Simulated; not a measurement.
# Bi2Mo: a trial structure relaxed, part 2 of 2

Aim: relax Bi2Mo from this start, AlB2 type (P6/mmm, No. 191), and see where it ends.

DFT PBE, scalar-relativistic, plane waves, PAW.

## 4. A loose first relaxation

Contents of input.yaml:

```yaml
crystal:
  lattice:
    - [5.28339678, 0.0, 0.0]
    - [-2.64169839, 4.5755558297, 0.0]
    - [0.0, 0.0, 3.1600251863]
  atoms:
    - { symbol: Bi, position: [0.3333333333, 0.6666666667, 0.5] }
    - { symbol: Bi, position: [0.6666666667, 0.3333333333, 0.5] }
    - { symbol: Mo, position: [0.0, 0.0, 0.0] }
basis:
  ecutwfc: 420
kpoints:
  mp_grid: { grid: [6, 6, 6] }
hamiltonian:
  xc: pbe
scf:
  occupations: { method: gaussian, width: 0.1 }
  lower_state_search: "off"
output:
  forces: true
  stress: true
  eigenvalues: true
relax:
  adjacent_minimum: "off"
  f_tol: 0.04
  max_steps: 70
  cell: { stress_tol: 0.4 }
```

On the command line:

```bash
dft run input.yaml --threads 1 --pin off --max-ram 2560MiB --backend cpu --events-out ev --progress --plain --runs-dir out
```

Standard output:

```text
Warning: RAYON_NUM_THREADS=1 ignored (pool sized by the plan → 1); use --threads N
[... 9 set-up lines as earlier in the session ...]
Crystal: 3 atoms, lattice volume = 76.392 Å³
Basis set: ecut = 420 eV, 1493 PW (Γ), exchange–correlation on 72×72×48 points (8 copies of the dense FFT grid, shifted against one another)
Bands: 27, of which v1, the nominal top of the filled ones, is band 22 counted from 1 (21 counted from 0)
[... 1 set-up line as earlier in the session ...]
Space group: P6/mmm (ITA 191), of the structure as read, at distance tolerance 4.2e-5 Å
k-points: 28 of 216
[... 8 set-up lines as earlier in the session ...]
SCF iter   1: F=—  HF=-29745.704864 eV  |F-HF|=—  |Δ(HF+E_count)|=         —  Δρ=2.98e-3  dr2=8.24e-3  ethr=1.77e-3  ⟨swp⟩=5.5  Hψ=3018  notcnv=0
preconditioner: auto → Kerker (q_TF=auto, 2.489 Å⁻¹)  [metal: Δε(μ)=0.007 eV  Ē_g=16.542 eV  σ=0.100 eV  W_gap=0.04  n_scr=26 (ndim 8)  ℏωp=25.5 eV  f_vac=0.000  D(μ)=4.06/eV (n_scr^D=32)]
SCF iter   2: F=—  HF=-29745.705152 eV  |F-HF|=—  |Δ(HF+E_count)|=   2.89e-4  Δρ=1.52e-3  dr2=2.41e-3  ethr=1.87e-5  ⟨swp⟩=2.2  Hψ=1279  notcnv=0
SCF iter   3: F=—  HF=-29745.704787 eV  |F-HF|=—  |Δ(HF+E_count)|=   3.66e-4  Δρ=3.53e-4  dr2=1.21e-4  ethr=5.49e-6  ⟨swp⟩=2.1  Hψ=1006  notcnv=0
SCF iter   4: F=—  HF=-29745.704773 eV  |F-HF|=—  |Δ(HF+E_count)|=   1.40e-5  Δρ=7.51e-5  dr2=3.60e-6  ethr=2.74e-7  ⟨swp⟩=2.0  Hψ=1014  notcnv=0
SCF iter   5: F=—  HF=-29745.704783 eV  |F-HF|=—  |Δ(HF+E_count)|=   1.06e-5  Δρ=1.52e-5  dr2=1.24e-7  ethr=8.19e-9  ⟨swp⟩=2.1  Hψ=1005  notcnv=0
SCF iter   6: F=-29745.704783 eV  HF=-29745.704783 eV  |F-HF|=6.41e-9  |Δ(HF+E_count)|=   2.41e-8  Δρ=3.90e-6  dr2=1.12e-8  ethr=2.27e-10  ⟨swp⟩=6.0  Hψ=3059  notcnv=0
SCF 1 converged in 6 iterations: F = -29745.704783 eV  dr2 = 1.12e-8
relax step   1: F+E_penalty+E_count = -29745.70478319 eV  Δ(F+E_penalty+E_count) = +0.000e0 eV  max|allowed force component| = 1.480e-16 eV/Å  Δτ_max = 0.0000 Å  P = -0.466 GPa  Ω = 76.392 Å³  (6 SCF iters, dr2 threshold 1.00e-7 eV, accepted)
Crystal: 3 atoms, lattice volume = 75.257 Å³
Basis set: ecut = 420 eV, 1457 PW (Γ), exchange–correlation on 72×72×48 points (8 copies of the dense FFT grid, shifted against one another)
[... 2 set-up lines as earlier in the session ...]
iter 1 solved again at ethr=3.80e-5 eV; its pass at ethr=3.10e-3 eV (dr2=1.67e-2 eV) is discarded
SCF iter   1: F=—  HF=-29745.772052 eV  |F-HF|=—  |Δ(HF+E_count)|=         —  Δρ=3.52e-3  dr2=1.71e-2  ethr=3.80e-5  ⟨swp⟩=1.4  Hψ=4471  notcnv=0
preconditioner: auto → Kerker (q_TF=auto, 2.495 Å⁻¹)  [metal: Δε(μ)=0.070 eV  Ē_g=16.654 eV  σ=0.100 eV  W_gap=0.38  n_scr=26 (ndim 8)  ℏωp=25.7 eV  f_vac=0.000  D(μ)=4.32/eV (n_scr^D=44)]
SCF iter   2: F=—  HF=-29745.770542 eV  |F-HF|=—  |Δ(HF+E_count)|=   1.51e-3  Δρ=2.16e-3  dr2=6.83e-3  ethr=3.80e-5  ⟨swp⟩=1.0  Hψ=756  notcnv=0
SCF iter   3: F=—  HF=-29745.769368 eV  |F-HF|=—  |Δ(HF+E_count)|=   1.17e-3  Δρ=3.64e-4  dr2=1.37e-4  ethr=1.55e-5  ⟨swp⟩=1.6  Hψ=795  notcnv=0
SCF iter   4: F=—  HF=-29745.769351 eV  |F-HF|=—  |Δ(HF+E_count)|=   1.68e-5  Δρ=1.15e-4  dr2=9.72e-6  ethr=3.12e-7  ⟨swp⟩=1.9  Hψ=836  notcnv=0
SCF iter   5: F=—  HF=-29745.769352 eV  |F-HF|=—  |Δ(HF+E_count)|=   9.09e-7  Δρ=2.30e-5  dr2=5.10e-7  ethr=2.21e-8  ⟨swp⟩=2.1  Hψ=969  notcnv=0
SCF iter   6: F=-29745.769352 eV  HF=-29745.769352 eV  |F-HF|=2.75e-9  |Δ(HF+E_count)|=   4.05e-8  Δρ=5.39e-6  dr2=1.74e-8  ethr=6.82e-10  ⟨swp⟩=5.8  Hψ=3160  notcnv=0
SCF 2 converged in 6 iterations: F = -29745.769352 eV  dr2 = 1.74e-8
relax step   2: F+E_penalty+E_count = -29745.76935166 eV  Δ(F+E_penalty+E_count) = -6.457e-2 eV  max|allowed force component| = 1.480e-16 eV/Å  Δτ_max = 0.0000 Å  P = +1.198 GPa  Ω = 75.257 Å³  energy of the carried Pulay correction = +2.881e-4 eV  (6 SCF iters, dr2 threshold 3.00e-7 eV, accepted)
Crystal: 3 atoms, lattice volume = 77.311 Å³
Basis set: ecut = 420 eV, 1505 PW (Γ), exchange–correlation on 72×72×48 points (8 copies of the dense FFT grid, shifted against one another)
iter 1 solved again at ethr=6.09e-7 eV; its pass at ethr=3.10e-3 eV (dr2=2.68e-4 eV) is discarded
SCF iter   1: F=—  HF=-29745.769656 eV  |F-HF|=—  |Δ(HF+E_count)|=         —  Δρ=5.82e-4  dr2=2.94e-4  ethr=6.09e-7  ⟨swp⟩=2.4  Hψ=4575  notcnv=0
preconditioner: auto → Kerker (q_TF=auto, 2.484 Å⁻¹)  [metal: Δε(μ)=0.030 eV  Ē_g=16.573 eV  σ=0.100 eV  W_gap=0.16  n_scr=26 (ndim 8)  ℏωp=25.3 eV  f_vac=0.000  D(μ)=4.69/eV (n_scr^D=44)]
SCF iter   2: F=—  HF=-29745.769645 eV  |F-HF|=—  |Δ(HF+E_count)|=   1.13e-5  Δρ=3.75e-4  dr2=1.32e-4  ethr=6.09e-7  ⟨swp⟩=1.0  Hψ=756  notcnv=0
SCF iter   3: F=—  HF=-29745.769622 eV  |F-HF|=—  |Δ(HF+E_count)|=   2.33e-5  Δρ=5.80e-5  dr2=4.23e-6  ethr=3.01e-7  ⟨swp⟩=2.5  Hψ=1188  notcnv=0
iter 4 did not close the SCF: its close was put off for the readings that it lacked (scf_convergence_deferred on its scf_iter line)
SCF iter   4: F=-29745.769621 eV  HF=-29745.769621 eV  |F-HF|=1.12e-7  |Δ(HF+E_count)|=   4.55e-7  Δρ=1.44e-5  dr2=2.27e-7  ethr=9.60e-9  ⟨swp⟩=2.1  Hψ=969  notcnv=0
iter 5 did not close the SCF: its close was put off for the readings that it lacked (scf_convergence_deferred on its scf_iter line)
SCF iter   5: F=-29745.769621 eV  HF=-29745.769621 eV  |F-HF|=6.38e-9  |Δ(HF+E_count)|=   1.66e-8  Δρ=4.25e-6  dr2=1.63e-8  ethr=5.15e-10  ⟨swp⟩=2.3  Hψ=1113  notcnv=0
SCF iter   6: F=-29745.769621 eV  HF=-29745.769621 eV  |F-HF|=8.11e-10  |Δ(HF+E_count)|=   1.39e-9  Δρ=1.55e-6  dr2=1.88e-9  ethr=3.70e-11  ⟨swp⟩=1.7  Hψ=2376  notcnv=0
SCF 3 converged in 6 iterations: F = -29745.769621 eV  dr2 = 1.88e-9
relax step   3: F+E_penalty+E_count = -29745.76962131 eV  Δ(F+E_penalty+E_count) = -2.697e-4 eV  max|allowed force component| = 1.110e-16 eV/Å  Δτ_max = 0.0000 Å  P = -1.025 GPa  Ω = 77.311 Å³  energy of the carried Pulay correction = -1.861e-4 eV  (6 SCF iters, dr2 threshold 3.00e-7 eV, accepted)
Crystal: 3 atoms, lattice volume = 76.343 Å³
iter 1 solved again at ethr=1.01e-7 eV; its pass at ethr=3.10e-3 eV (dr2=4.44e-5 eV) is discarded
SCF iter   1: F=—  HF=-29745.773022 eV  |F-HF|=—  |Δ(HF+E_count)|=         —  Δρ=2.70e-4  dr2=6.15e-5  ethr=1.01e-7  ⟨swp⟩=3.3  Hψ=4738  notcnv=0
preconditioner: auto → Kerker (q_TF=auto, 2.489 Å⁻¹)  [metal: Δε(μ)=0.047 eV  Ē_g=16.613 eV  σ=0.100 eV  W_gap=0.26  n_scr=26 (ndim 8)  ℏωp=25.5 eV  f_vac=0.000  D(μ)=4.55/eV (n_scr^D=44)]
SCF iter   2: F=—  HF=-29745.773040 eV  |F-HF|=—  |Δ(HF+E_count)|=   1.79e-5  Δρ=1.72e-4  dr2=2.70e-5  ethr=1.01e-7  ⟨swp⟩=1.0  Hψ=756  notcnv=0
SCF iter   3: F=—  HF=-29745.773036 eV  |F-HF|=—  |Δ(HF+E_count)|=   4.85e-6  Δρ=2.80e-5  dr2=9.91e-7  ethr=6.14e-8  ⟨swp⟩=2.5  Hψ=1184  notcnv=0
iter 4 did not close the SCF: its close was put off for the readings that it lacked (scf_convergence_deferred on its scf_iter line)
SCF iter   4: F=-29745.773035 eV  HF=-29745.773035 eV  |F-HF|=2.36e-8  |Δ(HF+E_count)|=   1.22e-7  Δρ=6.59e-6  dr2=4.56e-8  ethr=2.25e-9  ⟨swp⟩=2.1  Hψ=970  notcnv=0
iter 5 did not close the SCF: its close was put off for the readings that it lacked (scf_convergence_deferred on its scf_iter line)
SCF iter   5: F=-29745.773035 eV  HF=-29745.773035 eV  |F-HF|=1.24e-9  |Δ(HF+E_count)|=   8.86e-9  Δρ=1.81e-6  dr2=2.99e-9  ethr=1.04e-10  ⟨swp⟩=2.1  Hψ=1037  notcnv=0
SCF iter   6: F=-29745.773035 eV  HF=-29745.773035 eV  |F-HF|=1.42e-10  |Δ(HF+E_count)|=  3.64e-10  Δρ=6.45e-7  dr2=3.30e-10  ethr=6.80e-12  ⟨swp⟩=1.1  Hψ=2266  notcnv=0
SCF 4 converged in 6 iterations: F = -29745.773035 eV  dr2 = 3.30e-10
relax step   4: F+E_penalty+E_count = -29745.77303541 eV  Δ(F+E_penalty+E_count) = -3.414e-3 eV  max|allowed force component| = 1.727e-16 eV/Å  Δτ_max = 0.0000 Å  P = -0.027 GPa  Ω = 76.343 Å³  energy of the carried Pulay correction = +3.572e-5 eV  (6 SCF iters, dr2 threshold 3.00e-7 eV, accepted)
Basis set: ecut = 420 eV, 1505 PW (Γ), exchange–correlation on 80×80×48 points (8 copies of the dense FFT grid, shifted against one another)
Initial wavefunctions: pseudopotential atomic-orbital guess (no wavefunctions were taken with the density)
iter 1 solved again at ethr=3.58e-8 eV; its pass at ethr=3.10e-3 eV (dr2=1.58e-5 eV) is discarded
SCF iter   1: F=—  HF=-29745.772839 eV  |F-HF|=—  |Δ(HF+E_count)|=         —  Δρ=2.33e-4  dr2=1.25e-6  ethr=3.58e-8  ⟨swp⟩=4.1  Hψ=5461  notcnv=0
preconditioner: auto → Kerker (q_TF=auto, 2.489 Å⁻¹)  [metal: Δε(μ)=0.047 eV  Ē_g=16.616 eV  σ=0.100 eV  W_gap=0.26  n_scr=26 (ndim 8)  ℏωp=25.5 eV  f_vac=0.000  D(μ)=4.56/eV (n_scr^D=44)]
SCF iter   2: F=—  HF=-29745.772971 eV  |F-HF|=—  |Δ(HF+E_count)|=   1.32e-4  Δρ=1.18e-4  dr2=3.23e-7  ethr=2.84e-9  ⟨swp⟩=1.3  Hψ=768  notcnv=0
SCF iter   3: F=—  HF=-29745.773015 eV  |F-HF|=—  |Δ(HF+E_count)|=   4.45e-5  Δρ=3.71e-6  dr2=2.52e-9  ethr=7.35e-10  ⟨swp⟩=1.6  Hψ=785  notcnv=0
iter 4 did not close the SCF: its close was put off for the readings that it lacked (scf_convergence_deferred on its scf_iter line)
SCF iter   4: F=-29745.773015 eV  HF=-29745.773015 eV  |F-HF|=1.17e-9  |Δ(HF+E_count)|=   1.97e-8  Δρ=8.19e-7  dr2=1.21e-10  ethr=5.74e-12  ⟨swp⟩=2.1  Hψ=1355  notcnv=0
iter 5 did not close the SCF: its close was put off for the readings that it lacked (scf_convergence_deferred on its scf_iter line)
SCF iter   5: F=-29745.773015 eV  HF=-29745.773015 eV  |F-HF|=1.82e-11  |Δ(HF+E_count)|=   1.20e-9  Δρ=8.80e-8  dr2=3.73e-12  ethr=1.00e-12  ⟨swp⟩=1.1  Hψ=759  notcnv=0
SCF iter   6: F=-29745.773015 eV  HF=-29745.773015 eV  |F-HF|=1.09e-11  |Δ(HF+E_count)|=  7.28e-12  Δρ=2.33e-8  dr2=4.06e-13  ethr=1.00e-12  ⟨swp⟩=2.4  Hψ=2041  notcnv=0
SCF 5 converged in 6 iterations: F = -29745.773015 eV  dr2 = 4.06e-13
relax step   5: F+E_penalty+E_count = -29745.77301546 eV  Δ(F+E_penalty+E_count) = +1.996e-5 eV  max|allowed force component| = 1.480e-16 eV/Å  Δτ_max = 0.0000 Å  P = -0.029 GPa  Ω = 76.343 Å³  stress off target by 4.25e-2 GPa  SCF on the basis re-selected at this cell (its energy is not comparable with the rows above)  (6 SCF iters)
basis re-selected at this cell: Δ(F+E_penalty+E_count) = +1.996e-5 eV, ΔP = -0.002 GPa vs the last step (what re-selecting the basis moved, of the pressure what is left beyond the Pulay correction that the steps carried, after the strain that the cell walked since its last selection, with what the two solves' SCF thresholds leave and, on support functions, any second-order correction that the steps lacked; it is no measure of the basis error at this ecutwfc). The dense FFT grid was sized anew with the basis: this SCF ran on 40×40×24 points, the steps before it on 36×36×24, so part of this shift can come from that change (see relax.cell in the input reference). This SCF's stress stands 4.25e-2 GPa from its target on what of the cell is left free (relax.cell.stress_tol is 4.00e-1 GPa) and its largest allowed force component is 1.48e-16 eV/Å (relax.f_tol is 4.00e-2 eV/Å): within both
SCF converged after 6 iterations
Free energy (F): -29745.773015 eV
Harris-Foulkes:  -29745.773015 eV  (|F-HF|=1.09e-11)
Internal energy: -29745.750235 eV  (E = F + TS)
E sigma→0 (E₀):  -29745.761625 eV
Entropy (-TS):   -0.022781 eV (-7.594 meV/atom)
Fermi energy:    14.222344 eV
--- Per-component energies (eV) ---
  E_band       = -244.034370
  E_kinetic    = 1044.171279
  E_local      = -3656.923305  (includes V_loc(G=0)·N_el)
  E_nonlocal   = 1266.570830
  E_hartree    = 1166.997595
  E_xc         = -484.431197
  E_vxc        = -515.307910  (∫ρ·V_xc dr)
  E_paw        = -24528.213307  (= ΣΔE_a)
  E_vpaw       = -716.539620  (= ΣTr[D̂ρ^β])
  E_aug_tail   = -0.000830  (compensation charges beyond the density's cutoff)
  E_ewald      = -4553.921301
  E_smearing   = -0.022781  (= −TS)
  E_closure    = 0.000000  (closes the sum)
  Σ components = -29745.773015   (vs F -29745.773015, Δ=0.00e0)
--- Forces (eV/Å), atoms counted from 1 ---
  atom   1  Bi    -0.00000000     0.00000000     0.00000000
  atom   2  Bi    -0.00000000    -0.00000000     0.00000000
  atom   3  Mo    -0.00000000     0.00000000     0.00000000
  max |Σ_I F_I| component: 7.40e-17 eV/Å
--- Stress (GPa, compression-positive) ---
       -0.022953       0.000000       0.000000
        0.000000      -0.022953      -0.000000
       -0.000000      -0.000000      -0.042540
  P = ⅓ Tr σ = -0.0295 GPa (-0.295 kbar)
--- Band table (eV; the first three rows and the last of 28) ---
  k-point 0: bands = ["-46.8046", "-20.8570", "-20.8570", "-20.7131", "-9.3479", "-9.2021", "-9.0195", "-9.0195", "-8.8845", "-8.8845", "-8.8826", "-8.8826", "-8.8020", "-8.8020", "0.0837", "3.8414", "9.3314", "9.3314", "11.5933", "12.7551", "12.7551", "15.0070", "15.1821", "15.1821", "15.3952", "15.3952", "18.4191"]
  k-point 1: bands = ["-46.7965", "-20.8476", "-20.8476", "-20.8034", "-9.2175", "-9.0581", "-9.0144", "-9.0144", "-8.9375", "-8.9375", "-8.8788", "-8.8788", "-8.8459", "-8.8459", "0.5379", "4.2742", "9.8093", "9.8093", "12.3400", "12.5990", "12.5990", "14.0300", "15.3003", "15.3003", "15.4084", "15.4084", "16.3186"]
  k-point 2: bands = ["-46.7804", "-20.9807", "-20.8287", "-20.8287", "-9.0445", "-9.0445", "-9.0011", "-9.0011", "-8.9566", "-8.9363", "-8.9363", "-8.8674", "-8.8674", "-8.7655", "1.8274", "5.5418", "10.0028", "11.1146", "11.1146", "12.1251", "12.1251", "13.9508", "14.7053", "14.7053", "14.8305", "16.3195", "16.5930"]
  k-point 27: bands = ["-46.7723", "-21.0676", "-20.8195", "-20.8195", "-9.1102", "-9.0990", "-9.0378", "-9.0378", "-8.9735", "-8.9735", "-8.9658", "-8.7517", "-8.6757", "-8.6757", "4.3053", "4.3053", "9.4044", "9.4044", "10.8626", "12.4635", "12.4635", "13.5583", "14.3231", "14.3231", "16.6609", "16.6609", "18.3010"]
--- Relaxed structure (4 steps of the walk, 4 accepted, 1 SCFs on fresh bases) ---
  F+E_penalty+E_count = -29745.77301546 eV   max|allowed force component| = 1.480e-16 eV/Å   (the final SCF, on the basis selected at the relaxed cell)
  cell:  # Å, volume = 76.3427 Å³
    - [5.397714867316692, 2.5579961885100465e-33, 0.0]
    - [-2.698857433658346, 4.674558197481205, 0.0]
    - [0.0, 0.0, 3.0256398474270187]
  atoms:
    - { symbol: Bi, position: [0.3333333333333334, 0.6666666666666669, 0.5] }
    - { symbol: Bi, position: [0.6666666666666667, 0.3333333333333334, 0.5] }
    - { symbol: Mo, position: [-4.2057141695396924e-35, -5.98126200910411e-35, 0.0] }
```

Run time: 27 s. Hardware: 1 thread of AMD EPYC 7R43 (Zen 3), shared host; peak memory 0.43 GiB.

The steps of the relaxation:

| step | E - E(step 1) (eV/cell) | largest force component (eV/Å) | pressure (GPa) | volume (Å³) |
| --- | --- | --- | --- | --- |
| 1 | 0.0000 | 0.0000 | -0.47 | 76.39 |
| 2 | -0.0646 | 0.0000 | 1.20 | 75.26 |
| 3 | -0.0648 | 0.0000 | -1.03 | 77.31 |
| 4 | -0.0683 | 0.0000 | -0.03 | 76.34 |
| 5 | -0.0682 | 0.0000 | -0.03 | 76.34 |

Step 1 is the start. Step 5 repeats the geometry before it on a plane-wave basis chosen anew for that cell, so its energy need not be comparable with the rows above.

|  | before | after | change |
| --- | --- | --- | --- |
| a (Å) | 5.283 | 5.398 | +2.2 % |
| b (Å) | 5.283 | 5.398 | +2.2 % |
| c (Å) | 3.160 | 3.026 | -4.3 % |
| volume (Å³/atom) | 25.46 | 25.45 | -0.1 % |
| shortest distance (Å) | 3.050 | 3.026 | -0.8 % |
| space group (0.01 Å) | P6/mmm | P6/mmm | same |

The run keeps the 24 symmetry operations of the start, so it could not have lowered the symmetry.

## 5. Relaxing cell and atoms

Contents of input.yaml:

```yaml
crystal:
  lattice:
    - [5.3977148673, 0.0, 0.0]
    - [-2.6988574337, 4.6745581975, 0.0]
    - [0.0, 0.0, 3.0256398474]
  atoms:
    - { symbol: Bi, position: [0.3333333333, 0.6666666667, 0.5] }
    - { symbol: Bi, position: [0.6666666667, 0.3333333333, 0.5] }
    - { symbol: Mo, position: [0.0, 0.0, 0.0] }
basis:
  ecutwfc: 420
kpoints:
  mp_grid: { grid: [12, 12, 16] }
hamiltonian:
  xc: pbe
scf:
  occupations: { method: gaussian, width: 0.1 }
output:
  forces: true
  stress: true
  eigenvalues: true
relax:
  adjacent_minimum: "off"
  f_tol: 0.01
  max_steps: 80
  cell: { stress_tol: 0.05 }
```

On the command line:

```bash
dft run input.yaml --threads 1 --pin off --max-ram 2560MiB --backend cpu --events-out ev --progress --plain --runs-dir out
```

Standard output, shortened:

```text
Warning: RAYON_NUM_THREADS=1 ignored (pool sized by the plan → 1); use --threads N
[...]
[... 4 set-up lines as earlier in the session ...]
[...]
Crystal: 3 atoms, lattice volume = 76.343 Å³
[...]
  cell:  # Å, volume = 76.4118 Å³
    - [5.3742301753457, 2.8741882278951207e-11, 0.0]
    - [-2.687115087697741, 4.6542198576199025, 0.0]
    - [0.0, 0.0, 3.054900046149457]
  atoms:
    - { symbol: Bi, position: [0.3333333333333332, 0.6666666666666665, 0.49999999999999994] }
    - { symbol: Bi, position: [0.6666666666666664, 0.33333333333333326, 0.49999999999999994] }
    - { symbol: Mo, position: [3.3331414134430277e-35, 3.891135289193682e-35, 0.0] }
```

It took 94 s on 1 thread of AMD EPYC 7R43 (Zen 3), shared host; peak memory 0.61 GiB.

Step by step:

```
step  energy from step 1 (eV/cell)  largest force component (eV/Å)  pressure (GPa)  volume (Å³)
   1                        0.0000                          0.0000            0.27        76.34
   2                       -0.0020                          0.0000           -0.41        76.74
   3                       -0.0048                          0.0000            0.01        76.41
   4                       -0.0048                          0.0000            0.01        76.41
```

Step 1 is the start. Step 4 repeats the geometry before it on a plane-wave basis chosen anew for that cell, so its energy need not be comparable with the rows above.

|  | before | after | change |
| --- | --- | --- | --- |
| a (Å) | 5.398 | 5.374 | -0.4 % |
| b (Å) | 5.398 | 5.374 | -0.4 % |
| c (Å) | 3.026 | 3.055 | +1.0 % |
| volume (Å³/atom) | 25.45 | 25.47 | +0.1 % |
| shortest distance (Å) | 3.026 | 3.055 | +1.0 % |
| space group (0.01 Å) | P6/mmm | P6/mmm | same |

The run keeps the 24 symmetry operations of the start, so it could not have lowered the symmetry.

## 6. Changed: ecutwfc 250 eV, occupations.method fermi_dirac

Contents of input.yaml:

```yaml
crystal:
  lattice:
    - [5.3742301753, 0.0, 0.0]
    - [-2.6871150877, 4.6542198576, 0.0]
    - [0.0, 0.0, 3.0549000461]
  atoms:
    - { symbol: Bi, position: [0.3333333333, 0.6666666667, 0.5] }
    - { symbol: Bi, position: [0.6666666667, 0.3333333333, 0.5] }
    - { symbol: Mo, position: [0.0, 0.0, 0.0] }
basis:
  ecutwfc: "250 eV"
kpoints:
  mp_grid: { grid: [12, 12, 16] }
hamiltonian:
  xc: pbe
scf:
  occupations: { method: fermi_dirac, width: 0.1 }
output:
  forces: true
  eigenvalues: true
  stress: true
```

On the command line:

```bash
dft run input.yaml --threads 1 --pin off --max-ram 2560MiB --backend cpu --events-out ev --progress --plain --runs-dir out
```

Standard output, shortened:

```text
Warning: basis.ecutwfc = 250 eV is below the records' recommended 420 eV, and the density's cutoff is lower with it unless basis.ecutrho_ratio is high enough to keep the records' density cutoff: compare with a run at a higher cutoff
Warning: RAYON_NUM_THREADS=1 ignored (pool sized by the plan → 1); use --threads N
[...]
[... 4 set-up lines as earlier in the session ...]
[...]
Free energy (F): -29743.209309 eV
[...]
E sigma→0 (E₀):  -29743.145875 eV
Entropy (-TS):   -0.126868 eV (-42.289 meV/atom)
Fermi energy:    14.211683 eV
[...]
--- Forces (eV/Å), atoms counted from 1 ---
  atom   1  Bi    -0.00000000     0.00000000     0.00000000
  atom   2  Bi     0.00000000     0.00000000     0.00000000
  atom   3  Mo     0.00000000     0.00000000     0.00000000
[...]
--- Stress (GPa, compression-positive) ---
        0.733829       0.000000       0.000000
       -0.000000       0.733829       0.000000
        0.000000       0.000000       0.722901
  P = ⅓ Tr σ = 0.7302 GPa (7.302 kbar)
--- Band table (eV; the first three rows and the last of 171) ---
[... band rows left out ...]
[...]
```

Wall time 13 s (1 thread of AMD EPYC 7R43 (Zen 3), shared host); peak memory 0.45 GiB.

```tsv
run	ending	energy change	pressure (GPa)	gap (eV)	force (eV/Å)	cycles	time
step 5	converged	0	0.0	0.00	0.00	-	94 s
variant	converged	+875.5 meV/atom (σ→0)	0.7	0.00	0.00	6	13 s
```

Changing the cutoff and smearing moves the energy by +875.5 meV/atom (σ→0 values), and the pressure goes from 0.0 to 0.7 GPa. More than one kind of setting changed, and this run alone doesn't tell their shares apart. The log warns that the cutoff is under what these potentials recommend, so the shift holds truncation error. These settings are too coarse to quote as the system's properties.

## 7. Results

The summary covers parts 1 to 2. Changes of volume or cell count from the first structure of part 1.

Formation energies count from the elements, computed with the same settings in runs not shown here.

```
                          quantity                                                                       value
                              cell  a = 5.374 Å, b = 5.374 Å, c = 3.055 Å, α = 90.00°, β = 90.00°, γ = 120.00°
                       space group                                                            P6/mmm (No. 191)
                            volume                                                               25.47 Å³/atom
                   gap on the mesh                                                                none (metal)
formation energy from the elements                                                              +1.117 eV/atom
```

The space group stayed P6/mmm, and from the first guess the volume went from 18.25 to 25.47 Å³/atom. The formation energy of +1.12 eV/atom is positive, so the elements lie lower than this structure; another structure of the compound can lie lower. The runs treat Bi without spin-orbit coupling.
